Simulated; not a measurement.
**CaGaSnH: a single-point run**

Wanted: a converged single-point run for CaGaSnH, and a check of what comes out. The structure is shown as the input types it.

Method: density functional or hybrid calculation with the settings of its input, plane waves (as first typed).

## Step 1: The starting structure

It takes space group P3m1 (No. 156, trigonal). Conventional cell: a = 4.352 Å, b = 4.352 Å, c = 4.944 Å, α = 90.00°, β = 90.00°, γ = 120.00°. Ca (site symmetry 3m) is surrounded by 3 H at 2.52 Å. Ga (site symmetry 3m) has 1 H at 1.70 Å as nearest neighbours. Sn (site symmetry 3m) is surrounded by 3 Ga at 2.64 Å. H (site symmetry 3m) is surrounded by 1 Ga at 1.70 Å.

Coordinates:

```cif
data_structure
_symmetry_space_group_name_H-M 'P 1'
_symmetry_Int_Tables_number 1
_cell_length_a 4.3518
_cell_length_b 4.3518
_cell_length_c 4.9438
_cell_angle_alpha 90.000
_cell_angle_beta 90.000
_cell_angle_gamma 120.000
_cell_volume 81.08
loop_
_atom_site_label
_atom_site_type_symbol
_atom_site_fract_x
_atom_site_fract_y
_atom_site_fract_z
_atom_site_occupancy
Ca1 Ca 0.00000 0.00000 0.00188 1
Ga1 Ga 0.66667 0.33333 0.61540 1
Sn1 Sn 0.33333 0.66667 0.45081 1
H1 H 0.66667 0.33333 0.95881 1
```

## Step 2: The run

File input.yaml:

```yaml
crystal:
  lattice:
    - [4.3517778411, 0.0, 0.0]
    - [-2.1758889206, 3.768750162, 0.0]
    - [0.0, 0.0, 4.9437630437]
  atoms:
    - { symbol: Ca, position: [0.0, 0.0, 0.0018773729] }
    - { symbol: Ga, position: [0.6666666667, 0.3333333333, 0.6153995232] }
    - { symbol: Sn, position: [0.3333333333, 0.6666666667, 0.4508111119] }
    - { symbol: H, position: [0.6666666667, 0.3333333333, 0.958811992] }
kpoints:
  mp_grid: { grid: [6, 6, 4] }
hamiltonian:
  xc: pbesol
scf:
  occupations: { method: fixed }
  n_extra_bands: 5
  max_iter: 86
output:
  forces: true
  stress: true
  eigenvalues: true
basis:
  ecutrho_ratio: 1
```

Run with:

```bash
$ dft run input.yaml --threads 4 --pin off --max-ram 4608MiB --backend cpu --events-out ev --progress --plain --runs-dir out
```

Q: Will this input give a usable result? If not, why, and what should change?

The run converged and reported no error, with warnings (cutoff below recommended). Its log warns: «basis.ecutrho_ratio = 1 (ecutrho = 420 eV) is below the records' recommended 1680 eV»

The suspect setting: basis.ecutrho_ratio is 1. The density cutoff must be at least four times the energy cutoff of the waves.

The test: delete basis.ecutrho_ratio (the default then holds).

Cost: of two timed runs behind this (inputs of 4 atoms), the shorter needed 1.5 s of wall time and the longer 1.9 s, on 4 threads of Arm Neoverse V1. For example: PBEsol single point, 1.9 s. The hosts were shared, so the times are rough. The program was a development build.
